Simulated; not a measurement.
# Al3SiSe: one candidate of a structure search, part 4 of 4

The task: take a trial cell of Al3SiSe to zero force and stress.

DFT PBE, scalar-relativistic, plane waves, PAW.

**5. Changing settings: eigensolver.kind davidson**

Input file input.yaml:

```yaml
crystal:
  lattice:
    - [3.6019804266, 0.0, 0.0]
    - [-1.8009902133, 3.1194065534, 0.0]
    - [0.0, 0.0, 9.0336231705]
  atoms:
    - { symbol: Al, position: [0.0, 0.0, 0.9659520422] }
    - { symbol: Al, position: [0.0, 0.0, 0.3530204152] }
    - { symbol: Al, position: [0.3333333333, 0.6666666667, 0.7733298026] }
    - { symbol: Si, position: [0.3333333333, 0.6666666667, 0.5048968261] }
    - { symbol: Se, position: [0.6666666667, 0.3333333333, 0.1478370739] }
basis:
  ecutwfc: 420
kpoints:
  mp_grid: { grid: [12, 12, 4] }
hamiltonian:
  xc: pbe
scf:
  occupations: { method: gaussian, width: 0.1 }
  eigensolver: { kind: davidson }
output:
  forces: true
  eigenvalues: true
  stress: true
```

Started as:

```console
> dft run input.yaml --threads 1 --pin off --max-ram 2560MiB --backend cpu --events-out ev --progress --plain --runs-dir out
```

The log of the run, cut to the lines that bear on the results:

```text
Warning: RAYON_NUM_THREADS=1 ignored (pool sized by the plan → 1); use --threads N
[...]
Pseudopotentials: kind: paw
Pseudopotential: Al, paw, valence charge 3, recommended cutoff 420 eV (normal), Al.paw
Pseudopotential: Si, paw, valence charge 4, recommended cutoff 420 eV (normal), Si.paw
Pseudopotential: Se, paw, valence charge 16, recommended cutoff 420 eV (normal), Se.paw
Functional definition: PBE
[...]
Crystal: 5 atoms, lattice volume = 101.502 Å³
[...]
--- Stress (GPa, compression-positive) ---
       -0.012089       0.000000       0.000000
       -0.000000      -0.012089       0.000000
        0.000000       0.000000      -0.019804
  P = ⅓ Tr σ = -0.0147 GPa (-0.147 kbar)
--- Band table (eV; the first three rows and the last of 69) ---
  k-point 0: bands = ["-41.3603", "-41.3543", "-41.3543", "-41.3303", "-41.3303", "-7.9077", "-2.9178", "-1.5159", "2.3841", "2.7589", "5.4077", "5.4077", "8.6227", "8.9934", "8.9934", "9.9065", "11.1748", "11.1748", "11.7536", "12.1347"]
[...]
```

Run time: 31 s. Hardware: 1 thread of Intel Xeon at 2.50GHz (Skylake/Cascade Lake), shared host; peak memory 0.38 GiB.

```
    run     ending  energy change  pressure (GPa)  gap (eV)  force (eV/Å)  cycles     time
 step 4  converged              0             0.0      0.00          0.00       -  3.2 min
variant  converged   0.0 meV/atom             0.0      0.00          0.00       8     31 s
```

Same state: the changed solver leaves the energy within 0.5 meV/atom.

**6. What came out**

What follows sums up all 4 parts. Changes of volume or cell count from the first structure of part 1.

| quantity | value |
| --- | --- |
| symmetry at the end (tolerance 0.05 Å) | space group P3m1 (No. 156) |
| conventional cell | a = 3.602 Å, b = 3.602 Å, c = 9.034 Å, α = 90.00°, β = 90.00°, γ = 120.00° |
| volume | 20.30 Å³/atom |
| energy over the elements | +0.08 eV/atom |
| gap on the mesh | none (metal) |

What this shows: The space group P3m1 (No. 156) is kept, and the volume per atom grows by 16.4 % from the first guess. With a positive formation energy it can't be a ground state. No finished test with a distortion of lower symmetry is shown, so the end may be a saddle point. Spin polarisation is off in the runs that give these values; a magnetic solution could lie lower.
